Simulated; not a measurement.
**ZrTaC2: from a guess to a relaxed structure**

Where does this trial cell of ZrTaC2 go when cell and atoms are let free?

Computed with an electronic-structure code (DFT PBE, scalar-relativistic, plane waves, PAW, unless a step's input says otherwise).

### 1 Starting point

Symmetry: Immm, No. 71, orthorhombic system. Conventional cell: a = 3.760 Å, b = 5.480 Å, c = 6.244 Å, α = 90.00°, β = 90.00°, γ = 90.00°. Zr (site symmetry mmm) is surrounded by 4 C at 2.52 Å and 2 Ta at 2.74 Å. Ta (site symmetry mmm) has 2 C at 1.45 Å as nearest neighbours. C (site symmetry mm2) has 1 Ta at 1.45 Å as nearest neighbours.

Structure file:

```
CELL_PARAMETERS angstrom
-1.87998 2.73991 3.12218
1.87998 -2.73991 3.12218
1.87998 2.73991 -3.12218
ATOMIC_POSITIONS crystal
Zr 0.50000 0.00000 0.50000
Ta 0.00000 0.00000 0.00000
C 0.23181 0.23181 0.00000
C 0.76819 0.76819 0.00000
```

The cell is invented: random cell by space group and Wyckoff sites (Immm, No. 71). Lengths come from tabulated atomic sizes and are only a guess.

### 2 A first look at the guess

The input, input.yaml:

```yaml
crystal:
  lattice:
    - [-1.87998117, 2.73990524, 3.12218127]
    - [1.87998117, -2.73990524, 3.12218127]
    - [1.87998117, 2.73990524, -3.12218127]
  atoms:
    - { symbol: Zr, position: [0.5, 0.0, 0.5] }
    - { symbol: Ta, position: [0.0, 0.0, 0.0] }
    - { symbol: C, position: [0.23180876, 0.23180876, 0.0] }
    - { symbol: C, position: [0.76819124, 0.76819124, 0.0] }
basis:
  ecutwfc: 420
kpoints:
  mp_grid: { grid: [6, 6, 6] }
hamiltonian:
  xc: pbe
scf:
  occupations: { method: gaussian, width: 0.1 }
  lower_state_search: "off"
output:
  forces: true
  stress: true
  eigenvalues: true
```

On the command line:

```console
dft run input.yaml --threads 1 --pin off --max-ram 2560MiB --backend cpu --events-out ev --progress --plain --runs-dir out
```

Log, shortened:

```text
Warning: RAYON_NUM_THREADS=1 ignored (pool sized by the plan → 1); use --threads N
[...]
Pseudopotentials: kind: paw
Pseudopotential: Zr, paw, valence charge 12, recommended cutoff 420 eV (normal), Zr.paw
Pseudopotential: Ta, paw, valence charge 13, recommended cutoff 420 eV (normal), Ta.paw
Pseudopotential: C, paw, valence charge 4, recommended cutoff 420 eV (normal), C.paw
Functional definition: PBE
[...]
Crystal: 4 atoms, lattice volume = 64.329 Å³
Basis set: ecut = 420 eV, 1265 PW (Γ), exchange–correlation on 64×64×64 points (8 copies of the dense FFT grid, shifted against one another)
Bands: 21, of which v1, the nominal top of the filled ones, is band 17 counted from 1 (16 counted from 0)
Symmetry: 8 space group operations
[...]
SCF converged after 8 iterations
Free energy (F): -14600.761901 eV
[...]
E sigma→0 (E₀):  -14600.754730 eV
Entropy (-TS):   -0.014342 eV (-3.586 meV/atom)
Fermi energy:    11.770454 eV
[...]
--- Forces (eV/Å), atoms counted from 1 ---
  atom   1  Zr     0.00000000     0.00000000     0.00000000
  atom   2  Ta     0.00000000     0.00000000     0.00000000
  atom   3  C      0.00000000     0.00000000    29.55225190
  atom   4  C      0.00000000     0.00000000   -29.55225190
[...]
--- Stress (GPa, compression-positive) ---
      -18.646281       0.000000       0.000000
        0.000000      18.851387       0.000000
        0.000000       0.000000     182.966326
  P = ⅓ Tr σ = 61.0571 GPa (610.571 kbar)
--- Band table (eV; the first three rows and the last of 46) ---
[... band rows left out ...]
[...]
```

Wall time 3.6 s (1 thread of Arm Neoverse V2, shared host); peak memory 0.36 GiB.

From the probe: pressure 61.1 GPa, largest force 29.55 eV/Å, gap on this mesh none (metal). A cheap, loose relaxation comes first.

### 3 Coarse relaxation

input.yaml, as its differences from that of step 2:

```diff
@@ -23 +23,6 @@
   eigenvalues: true
+relax:
+  adjacent_minimum: "off"
+  f_tol: 0.04
+  max_steps: 70
+  cell: { stress_tol: 0.4 }
```

On the command line:

```console
dft run input.yaml --threads 1 --pin off --max-ram 2560MiB --backend cpu --events-out ev --progress --plain --runs-dir out
```

Log:

```text
Warning: RAYON_NUM_THREADS=1 ignored (pool sized by the plan → 1); use --threads N
Engine: dft, aarch64-unknown-linux-gnu
[... 5 set-up lines as earlier in the session ...]
  parameter kappa = 0.804
  parameter beta = 0.06672455060314922
  exchange = pbe_x(kappa = kappa, mu = beta*pi^2/3)
  correlation = pbe_c(beta = beta)
Crystal: 4 atoms, lattice volume = 64.329 Å³
Basis set: ecut = 420 eV, 1265 PW (Γ), exchange–correlation on 64×64×64 points (8 copies of the dense FFT grid, shifted against one another)
Bands: 21, of which v1, the nominal top of the filled ones, is band 17 counted from 1 (16 counted from 0)
[... 1 set-up line as earlier in the session ...]
Space group: Immm (ITA 71), of the structure as read, at distance tolerance 4.0e-5 Å
k-points: 46 of 216
Non-local potential: Zr, projectors of the file, l = 0: 3, l = 1: 2, l = 2: 2, l = 3: 2
Non-local potential: Ta, projectors of the file, l = 0: 3, l = 1: 2, l = 2: 2, l = 3: 1
Non-local potential: C, projectors of the file, l = 0: 2, l = 1: 2, l = 2: 1
PAW form: soft (Blöchl's): semilocal exchange-correlation on the pseudo side does not see the compensation charge
PAW one-centre angular grid: Zr, 590 points (default); XC on 64 Gauss nodes
PAW one-centre angular grid: Ta, 590 points (default); XC on 64 Gauss nodes
PAW one-centre angular grid: C, 110 points (default); XC on 64 Gauss nodes
Initial density: superposition of atomic densities (neutral atoms: chi_scale 0, normalization atom), corrected by the library's trained network
Initial wavefunctions: pseudopotential atomic-orbital guess
Functional: x = pbe(κ = 0.804, μ = 0.2195149727645171), c = pbe(β = 0.06672455060314922)
SCF iter   1: F=—  HF=-14601.051888 eV  |F-HF|=—  |Δ(HF+E_count)|=         —  Δρ=4.70e-2  dr2=1.43e0  ethr=1.77e-3  ⟨swp⟩=4.9  Hψ=4349  notcnv=0
preconditioner: auto → Kerker (q_TF=auto, 2.441 Å⁻¹)  [metal: Δε(μ)=0.048 eV  Ē_g=6.761 eV  σ=0.100 eV  W_gap=0.26  n_scr=16 (ndim 8)  ℏωp=19.1 eV  f_vac=0.000  D(μ)=2.70/eV (n_scr^D=16)]
SCF iter   2: F=—  HF=-14600.762227 eV  |F-HF|=—  |Δ(HF+E_count)|=   2.90e-1  Δρ=1.51e-2  dr2=8.84e-2  ethr=1.77e-3  ⟨swp⟩=2.0  Hψ=1915  notcnv=0  defer=12
SCF iter   3: F=—  HF=-14600.758801 eV  |F-HF|=—  |Δ(HF+E_count)|=   3.43e-3  Δρ=6.66e-3  dr2=1.83e-2  ethr=2.68e-4  ⟨swp⟩=2.5  Hψ=1706  notcnv=0  defer=12
SCF iter   4: F=—  HF=-14600.761676 eV  |F-HF|=—  |Δ(HF+E_count)|=   2.88e-3  Δρ=9.15e-4  dr2=5.26e-4  ethr=5.55e-5  ⟨swp⟩=2.0  Hψ=1528  notcnv=0  defer=12
SCF iter   5: F=—  HF=-14600.761897 eV  |F-HF|=—  |Δ(HF+E_count)|=   2.21e-4  Δρ=2.38e-4  dr2=5.24e-5  ethr=1.59e-6  ⟨swp⟩=3.0  Hψ=1655  notcnv=0  defer=12
SCF iter   6: F=—  HF=-14600.761902 eV  |F-HF|=—  |Δ(HF+E_count)|=   4.55e-6  Δρ=9.45e-5  dr2=9.30e-6  ethr=1.59e-7  ⟨swp⟩=2.0  Hψ=1285  notcnv=0  defer=12
SCF iter   7: F=—  HF=-14600.761901 eV  |F-HF|=—  |Δ(HF+E_count)|=   7.13e-7  Δρ=2.78e-5  dr2=5.87e-7  ethr=2.82e-8  ⟨swp⟩=2.0  Hψ=1324  notcnv=0  defer=12
SCF iter   8: F=-14600.761901 eV  HF=-14600.761901 eV  |F-HF|=5.72e-9  |Δ(HF+E_count)|=   9.13e-8  Δρ=7.15e-6  dr2=3.76e-8  ethr=3.03e-10  ⟨swp⟩=6.7  Hψ=4277  notcnv=0
SCF 1 converged in 8 iterations: F = -14600.761901 eV  dr2 = 3.76e-8
relax step   1: F+E_penalty+E_count = -14600.76190107 eV  Δ(F+E_penalty+E_count) = +0.000e0 eV  max|allowed force component| = 2.955e1 eV/Å  Δτ_max = 0.0000 Å  P = +61.057 GPa  Ω = 64.329 Å³  (8 SCF iters, dr2 threshold 1.00e-7 eV, accepted)
Crystal: 4 atoms, lattice volume = 64.417 Å³
Basis set: ecut = 420 eV, 1281 PW (Γ), exchange–correlation on 64×64×64 points (8 copies of the dense FFT grid, shifted against one another)
Initial density: handed on by an earlier stage of this run
Initial wavefunctions: those handed on with the density
SCF iter   1: F=—  HF=-14609.008511 eV  |F-HF|=—  |Δ(HF+E_count)|=         —  Δρ=4.15e-2  dr2=2.19e0  ethr=3.10e-3  ⟨swp⟩=7.5  Hψ=5403  notcnv=0
preconditioner: auto → Kerker (q_TF=auto, 2.440 Å⁻¹)  [metal: Δε(μ)=0.018 eV  Ē_g=6.079 eV  σ=0.100 eV  W_gap=0.10  n_scr=16 (ndim 8)  ℏωp=19.1 eV  f_vac=0.000  D(μ)=2.24/eV (n_scr^D=16)]
SCF iter   2: F=—  HF=-14608.609633 eV  |F-HF|=—  |Δ(HF+E_count)|=   3.99e-1  Δρ=1.91e-2  dr2=2.68e-1  ethr=3.10e-3  ⟨swp⟩=2.6  Hψ=1743  notcnv=0  defer=12
SCF iter   3: F=—  HF=-14608.540117 eV  |F-HF|=—  |Δ(HF+E_count)|=   6.95e-2  Δρ=5.39e-3  dr2=1.67e-2  ethr=8.12e-4  ⟨swp⟩=2.1  Hψ=1505  notcnv=0  defer=12
SCF iter   4: F=—  HF=-14608.535898 eV  |F-HF|=—  |Δ(HF+E_count)|=   4.22e-3  Δρ=1.03e-3  dr2=7.30e-4  ethr=5.08e-5  ⟨swp⟩=2.2  Hψ=1555  notcnv=0  defer=12
SCF iter   5: F=—  HF=-14608.535870 eV  |F-HF|=—  |Δ(HF+E_count)|=   2.77e-5  Δρ=2.49e-4  dr2=4.73e-5  ethr=2.21e-6  ⟨swp⟩=2.7  Hψ=1445  notcnv=0  defer=12
SCF iter   6: F=—  HF=-14608.535877 eV  |F-HF|=—  |Δ(HF+E_count)|=   7.09e-6  Δρ=1.40e-4  dr2=1.61e-5  ethr=1.43e-7  ⟨swp⟩=2.0  Hψ=1364  notcnv=0  defer=11
SCF iter   7: F=—  HF=-14608.535875 eV  |F-HF|=—  |Δ(HF+E_count)|=   1.91e-6  Δρ=2.76e-5  dr2=4.93e-7  ethr=4.88e-8  ⟨swp⟩=2.0  Hψ=1326  notcnv=0  defer=11
SCF iter   8: F=-14608.535875 eV  HF=-14608.535875 eV  |F-HF|=1.85e-9  |Δ(HF+E_count)|=   2.32e-7  Δρ=6.70e-6  dr2=3.48e-8  ethr=1.21e-9  ⟨swp⟩=6.3  Hψ=4281  notcnv=0
SCF 2 converged in 8 iterations: F = -14608.535875 eV  dr2 = 3.48e-8
relax step   2: F+E_penalty+E_count = -14608.53587522 eV  Δ(F+E_penalty+E_count) = -7.774e0 eV  max|allowed force component| = 1.216e1 eV/Å  Δτ_max = 0.1919 Å  P = +28.417 GPa  Ω = 64.417 Å³  energy of the carried Pulay correction = -1.230e-4 eV  (8 SCF iters, dr2 threshold 4.00e-7 eV, accepted)
Crystal: 4 atoms, lattice volume = 66.521 Å³
Basis set: ecut = 420 eV, 1299 PW (Γ), exchange–correlation on 64×64×64 points (8 copies of the dense FFT grid, shifted against one another)
iter 1 solved again at ethr=2.89e-3 eV; its pass at ethr=3.10e-3 eV (dr2=9.53e-1 eV) is discarded
SCF iter   1: F=—  HF=-14611.423870 eV  |F-HF|=—  |Δ(HF+E_count)|=         —  Δρ=2.33e-2  dr2=9.54e-1  ethr=2.89e-3  ⟨swp⟩=1.0  Hψ=6591  notcnv=0
preconditioner: auto → Kerker (q_TF=auto, 2.427 Å⁻¹)  [metal: Δε(μ)=0.026 eV  Ē_g=5.805 eV  σ=0.100 eV  W_gap=0.15  n_scr=16 (ndim 8)  ℏωp=18.8 eV  f_vac=0.000  D(μ)=3.69/eV (n_scr^D=40)]
SCF iter   2: F=—  HF=-14611.276919 eV  |F-HF|=—  |Δ(HF+E_count)|=   1.47e-1  Δρ=1.02e-2  dr2=9.57e-2  ethr=2.89e-3  ⟨swp⟩=2.2  Hψ=1478  notcnv=0
SCF iter   3: F=—  HF=-14611.254229 eV  |F-HF|=—  |Δ(HF+E_count)|=   2.27e-2  Δρ=4.02e-3  dr2=1.60e-2  ethr=2.90e-4  ⟨swp⟩=2.1  Hψ=1378  notcnv=0
SCF iter   4: F=—  HF=-14611.250770 eV  |F-HF|=—  |Δ(HF+E_count)|=   3.46e-3  Δρ=1.49e-3  dr2=1.61e-3  ethr=4.85e-5  ⟨swp⟩=2.1  Hψ=1272  notcnv=0
SCF iter   5: F=—  HF=-14611.250546 eV  |F-HF|=—  |Δ(HF+E_count)|=   2.24e-4  Δρ=4.56e-4  dr2=1.23e-4  ethr=4.87e-6  ⟨swp⟩=2.2  Hψ=1451  notcnv=0
SCF iter   6: F=—  HF=-14611.250566 eV  |F-HF|=—  |Δ(HF+E_count)|=   2.00e-5  Δρ=8.56e-5  dr2=4.14e-6  ethr=3.73e-7  ⟨swp⟩=2.4  Hψ=1442  notcnv=0
SCF iter   7: F=-14611.250568 eV  HF=-14611.250568 eV  |F-HF|=3.31e-8  |Δ(HF+E_count)|=   2.14e-6  Δρ=1.62e-5  dr2=1.87e-7  ethr=1.21e-9  ⟨swp⟩=7.2  Hψ=4656  notcnv=0
SCF 3 converged in 7 iterations: F = -14611.250568 eV  dr2 = 1.87e-7
relax step   3: F+E_penalty+E_count = -14611.25056815 eV  Δ(F+E_penalty+E_count) = -2.715e0 eV  max|allowed force component| = 5.706e0 eV/Å  Δτ_max = 0.0918 Å  P = +14.708 GPa  Ω = 66.521 Å³  energy of the carried Pulay correction = -3.024e-3 eV  (7 SCF iters, dr2 threshold 4.00e-7 eV, accepted)
[... 12 lines left out ...]
relax step   4: F+E_penalty+E_count = -14612.23998348 eV  Δ(F+E_penalty+E_count) = -9.894e-1 eV  max|allowed force component| = 1.052e0 eV/Å  Δτ_max = 0.0780 Å  P = +5.749 GPa  Ω = 69.023 Å³  energy of the carried Pulay correction = -6.355e-3 eV  (7 SCF iters, dr2 threshold 4.00e-7 eV, accepted)
[... 12 lines left out ...]
relax step   5: F+E_penalty+E_count = -14612.30554669 eV  Δ(F+E_penalty+E_count) = -6.556e-2 eV  max|allowed force component| = 3.767e-1 eV/Å  Δτ_max = 0.0160 Å  P = -0.429 GPa  Ω = 72.569 Å³  energy of the carried Pulay correction = -1.087e-2 eV  (6 SCF iters, dr2 threshold 4.00e-7 eV, accepted)
[... 13 lines left out ...]
relax step   6: F+E_penalty+E_count = -14612.31534222 eV  Δ(F+E_penalty+E_count) = -9.796e-3 eV  max|allowed force component| = 6.072e-2 eV/Å  Δτ_max = 0.0093 Å  P = +0.002 GPa  Ω = 71.669 Å³  energy of the carried Pulay correction = -9.746e-3 eV  (6 SCF iters, dr2 threshold 4.00e-7 eV, accepted)
[... 12 lines left out ...]
relax step   7: F+E_penalty+E_count = -14612.31579186 eV  Δ(F+E_penalty+E_count) = -4.496e-4 eV  max|allowed force component| = 2.909e-2 eV/Å  Δτ_max = 0.0021 Å  P = +0.087 GPa  Ω = 71.633 Å³  energy of the carried Pulay correction = -9.701e-3 eV  (6 SCF iters, dr2 threshold 2.30e-7 eV, accepted)
[... 12 lines left out ...]
relax step   8: F+E_penalty+E_count = -14612.34585878 eV  Δ(F+E_penalty+E_count) = -3.007e-2 eV  max|allowed force component| = 2.909e-2 eV/Å  Δτ_max = 0.0000 Å  P = +0.447 GPa  Ω = 71.633 Å³  stress off target by 7.83e-1 GPa  SCF on the basis re-selected at this cell (its energy is not comparable with the rows above)  (6 SCF iters)
[... 14 lines left out ...]
relax step   9: F+E_penalty+E_count = -14612.34856678 eV  Δ(F+E_penalty+E_count) = -2.708e-3 eV  max|allowed force component| = 1.949e-3 eV/Å  Δτ_max = 0.0092 Å  P = +0.173 GPa  Ω = 71.949 Å³  energy of the carried Pulay correction = -3.037e-4 eV  (6 SCF iters, dr2 threshold 4.00e-7 eV, accepted)
iter 1 solved again at ethr=3.41e-8 eV; its pass at ethr=3.10e-3 eV (dr2=1.13e-5 eV) is discarded
SCF iter   1: F=—  HF=-14612.348904 eV  |F-HF|=—  |Δ(HF+E_count)|=         —  Δρ=7.34e-5  dr2=1.84e-7  ethr=3.41e-8  ⟨swp⟩=3.2  Hψ=7273  notcnv=0
preconditioner: auto → Kerker (q_TF=auto, 2.396 Å⁻¹)  [metal: Δε(μ)=0.042 eV  Ē_g=5.308 eV  σ=0.100 eV  W_gap=0.23  n_scr=16 (ndim 8)  ℏωp=18.0 eV  f_vac=0.000  D(μ)=3.73/eV (n_scr^D=40)]
SCF iter   2: F=—  HF=-14612.348931 eV  |F-HF|=—  |Δ(HF+E_count)|=   2.70e-5  Δρ=3.76e-5  dr2=4.63e-8  ethr=5.58e-10  ⟨swp⟩=2.2  Hψ=1520  notcnv=0
iter 3 did not close the SCF: its close was put off for the readings that it lacked (scf_convergence_deferred on its scf_iter line)
SCF iter   3: F=-14612.348939 eV  HF=-14612.348939 eV  |F-HF|=1.88e-9  |Δ(HF+E_count)|=   7.21e-6  Δρ=1.28e-6  dr2=6.41e-10  ethr=1.40e-10  ⟨swp⟩=2.0  Hψ=1351  notcnv=0
iter 4 did not close the SCF: its close was put off for the readings that it lacked (scf_convergence_deferred on its scf_iter line)
SCF iter   4: F=-14612.348939 eV  HF=-14612.348939 eV  |F-HF|=4.37e-11  |Δ(HF+E_count)|=   2.01e-9  Δρ=2.96e-7  dr2=7.85e-11  ethr=1.94e-12  ⟨swp⟩=2.0  Hψ=1338  notcnv=0
iter 5 did not close the SCF: its close was put off for the readings that it lacked (scf_convergence_deferred on its scf_iter line)
SCF iter   5: F=-14612.348939 eV  HF=-14612.348939 eV  |F-HF|=5.46e-12  |Δ(HF+E_count)|=  5.64e-11  Δρ=9.64e-8  dr2=1.00e-11  ethr=1.00e-12  ⟨swp⟩=1.0  Hψ=966  notcnv=0
SCF iter   6: F=-14612.348939 eV  HF=-14612.348939 eV  |F-HF|=9.09e-12  |Δ(HF+E_count)|=  1.82e-12  Δρ=2.27e-8  dr2=3.07e-13  ethr=1.00e-12  ⟨swp⟩=1.3  Hψ=2177  notcnv=0
SCF 10 converged in 6 iterations: F = -14612.348939 eV  dr2 = 3.07e-13
relax step  10: F+E_penalty+E_count = -14612.34893855 eV  Δ(F+E_penalty+E_count) = -3.718e-4 eV  max|allowed force component| = 1.980e-3 eV/Å  Δτ_max = 0.0000 Å  P = +0.175 GPa  Ω = 71.949 Å³  stress off target by 3.39e-1 GPa  SCF on the basis re-selected at this cell (its energy is not comparable with the rows above)  (6 SCF iters)
basis re-selected at this cell: Δ(F+E_penalty+E_count) = -3.718e-4 eV, ΔP = +0.002 GPa vs the last step (what re-selecting the basis moved, of the pressure what is left beyond the Pulay correction that the steps carried, after the strain that the cell walked since its last selection, with what the two solves' SCF thresholds leave and, on support functions, any second-order correction that the steps lacked; it is no measure of the basis error at this ecutwfc). This SCF's stress stands 3.39e-1 GPa from its target on what of the cell is left free (relax.cell.stress_tol is 4.00e-1 GPa) and its largest allowed force component is 1.98e-3 eV/Å (relax.f_tol is 4.00e-2 eV/Å): within both
SCF converged after 6 iterations
Free energy (F): -14612.348939 eV
Harris-Foulkes:  -14612.348939 eV  (|F-HF|=9.09e-12)
Internal energy: -14612.330277 eV  (E = F + TS)
E sigma→0 (E₀):  -14612.339608 eV
Entropy (-TS):   -0.018661 eV (-4.665 meV/atom)
Fermi energy:    9.819436 eV
--- Per-component energies (eV) ---
  E_band       = -337.190508
  E_kinetic    = 864.093256
  E_local      = -1866.444136  (includes V_loc(G=0)·N_el)
  E_nonlocal   = 149.929868
  E_hartree    = 613.003823
  E_xc         = -471.304468
  E_vxc        = -507.293728  (∫ρ·V_xc dr)
  E_paw        = -11546.769626  (= ΣΔE_a)
  E_vpaw       = -203.483612  (= ΣTr[D̂ρ^β])
  E_aug_tail   = 0.000195  (compensation charges beyond the density's cutoff)
  E_ewald      = -2354.839188
  E_smearing   = -0.018661  (= −TS)
  E_closure    = -0.000000  (closes the sum)
  Σ components = -14612.348939   (vs F -14612.348939, Δ=0.00e0)
--- Forces (eV/Å), atoms counted from 1 ---
  atom   1  Zr     0.00000000     0.00000000    -0.00000000
  atom   2  Ta     0.00000000     0.00000000    -0.00000000
  atom   3  C      0.00000000     0.00000000     0.00197951
  atom   4  C      0.00000000    -0.00000000    -0.00197951
  max |Σ_I F_I| component: 2.78e-17 eV/Å
--- Stress (GPa, compression-positive) ---
        0.130574       0.000000       0.000000
        0.000000       0.054460      -0.000000
        0.000000      -0.000000       0.339373
  P = ⅓ Tr σ = 0.1748 GPa (1.748 kbar)
--- Band table (eV; the first three rows and the last of 46) ---
  k-point 0: bands = ["-58.0981", "-38.5605", "-24.6970", "-24.6403", "-24.5504", "-16.6949", "-16.6899", "-16.4602", "-1.0290", "2.4349", "5.1076", "6.0435", "6.9170", "7.0252", "8.8327", "10.3611", "10.9229", "11.0627", "11.0922", "12.3648", "12.6021"]
  k-point 1: bands = ["-58.0969", "-38.5533", "-24.6933", "-24.6745", "-24.5474", "-16.6900", "-16.6738", "-16.5728", "-0.6697", "2.0281", "5.5125", "6.3975", "7.0805", "7.2778", "8.9144", "9.3395", "10.2191", "10.9573", "11.3754", "12.7016", "13.0274"]
  k-point 2: bands = ["-58.0946", "-38.5390", "-24.7423", "-24.6858", "-24.5414", "-16.7902", "-16.6799", "-16.6414", "0.1238", "1.3622", "6.4034", "6.7937", "7.0055", "7.9098", "8.4526", "9.1318", "10.2165", "10.5765", "11.3990", "12.0380", "12.4662"]
  k-point 45: bands = ["-58.0981", "-38.5601", "-24.6995", "-24.6408", "-24.5540", "-16.7008", "-16.6990", "-16.4614", "-0.3575", "1.7309", "4.7707", "7.1925", "7.2602", "7.4662", "8.8435", "9.0748", "10.4515", "11.0451", "11.2639", "11.4577", "12.3838"]
--- Relaxed structure (8 steps of the walk, 8 accepted, 2 SCFs on fresh bases) ---
  F+E_penalty+E_count = -14612.34893855 eV   max|allowed force component| = 1.980e-3 eV/Å   (the final SCF, on the basis selected at the relaxed cell)
  cell:  # Å, volume = 71.9495 Å³
    - [-1.6977048357916833, 3.132770427709982, 3.382025333923873]
    - [1.6977048357916833, -3.132770427709982, 3.382025333923873]
    - [1.6977048357916833, 3.132770427709982, -3.382025333923873]
  atoms:
    - { symbol: Zr, position: [0.49999999999999994, 8.334190070793714e-19, 0.49999999999999994] }
    - { symbol: Ta, position: [8.334190070793705e-19, 8.334190070793705e-19, 2.5741642455246826e-37] }
    - { symbol: C, position: [0.29198059338812804, 0.29198059338812804, 2.5741642455246826e-37] }
    - { symbol: C, position: [0.708019406611872, 0.708019406611872, -7.722492736574049e-37] }
```

Wall time 39 s (1 thread of Arm Neoverse V2, shared host); peak memory 0.4 GiB.

Relaxation path:

| step | energy from step 1 (eV/cell) | largest force component (eV/Å) | pressure (GPa) | volume (Å³) |
| --- | --- | --- | --- | --- |
| 1 | 0.0000 | 29.5523 | 61.06 | 64.33 |
| 2 | -7.7740 | 12.1650 | 28.42 | 64.42 |
| 3 | -10.4887 | 5.7060 | 14.71 | 66.52 |
| 4 | -11.4781 | 1.0520 | 5.75 | 69.02 |
| 5 | -11.5436 | 0.3767 | -0.43 | 72.57 |
| 6 | -11.5534 | 0.0607 | 0.00 | 71.67 |
| 7 | -11.5539 | 0.0291 | 0.09 | 71.63 |
| 8 | -11.5840 | 0.0291 | 0.45 | 71.63 |
| 9 | -11.5867 | 0.0019 | 0.17 | 71.95 |
| 10 | -11.5870 | 0.0020 | 0.17 | 71.95 |

Step 1 is the start. Steps 8, 10 each repeat the geometry before them on a plane-wave basis chosen anew, so the energy can jump there without any move.

Lengths and angles in the start's conventional setting:

|  | before | after | change |
| --- | --- | --- | --- |
| a (Å) | 3.760 | 3.395 | -9.7 % |
| b (Å) | 5.480 | 6.266 | +14.3 % |
| c (Å) | 6.244 | 6.764 | +8.3 % |
| volume (Å³/atom) | 16.08 | 17.99 | +11.8 % |
| shortest distance (Å) | 1.447 | 1.975 | +36.4 % |
| space group (0.01 Å) | Immm | Immm | same |

Forces and stress were held to the start's 8 operations: a distortion of lower symmetry was not tested.

### 4 Spin check on a coarse mesh

The input, input.yaml:

```yaml
crystal:
  lattice:
    - [-1.6977048358, 3.1327704277, 3.3820253339]
    - [1.6977048358, -3.1327704277, 3.3820253339]
    - [1.6977048358, 3.1327704277, -3.3820253339]
  atoms:
    - { symbol: Zr, position: [0.5, 0.0, 0.5], spin: 1.0 }
    - { symbol: Ta, position: [0.0, 0.0, 0.0] }
    - { symbol: C, position: [0.2919805934, 0.2919805934, 0.0] }
    - { symbol: C, position: [0.7080194066, 0.7080194066, 0.0] }
basis:
  ecutwfc: 420
kpoints:
  mp_grid: { grid: [6, 6, 6] }
hamiltonian:
  xc: pbe
scf:
  occupations: { method: gaussian, width: 0.1 }
  lower_state_search: "off"
output:
  forces: true
  stress: true
  eigenvalues: true
  populations: true
magnetization:
  spin_polarized: true
```

On the command line:

```console
dft run input.yaml --threads 1 --pin off --max-ram 2560MiB --backend cpu --events-out ev --progress --plain --runs-dir out
```

Log, shortened:

```text
[...]
SCF converged after 17 iterations
Magnetization: 0.0000 μB (16.5000 up, 16.5000 down)
Absolute magnetization: 0.0000 μB (∫|ρ↑−ρ↓|, with the PAW one-centre terms)
Spin contamination: 0.0000 ħ² per cell (⟨S²⟩ above its minimum at these occupations)
[...]
        0.000000       0.054463      -0.000000
        0.000000      -0.000000       0.339371
  P = ⅓ Tr σ = 0.1748 GPa (1.748 kbar)
--- Band table (eV; the first three rows and the last of 92) ---
[... band rows left out ...]
[...]
--- Löwdin populations: 4 sites ---
  site symbol       q [e]    m [muB]
     0     Zr     11.2630     0.0000
     1     Ta     12.3021    -0.0000
     2      C      4.6608     0.0000
     3      C      4.6608     0.0000
  spilling = 0.003430 (of n_electrons = 33.000000)
```

It took 15 s on 1 thread of Arm Neoverse V2, shared host; peak memory 0.43 GiB.

Per atom:

| atom | Löwdin electrons |
| --- | --- |
| Zr1 | 11.26 |
| Ta2 | 12.30 |
| C3 | 4.66 |
| C4 | 4.66 |

The same cell is solved with trial moments on Zr. The largest site moment that stays is 0.00 μB and the cell's total 0.00 μB. The workflow keeps spin only above 0.25 μB on a site, so the next run goes without spin.

[end of part 1 of 2]
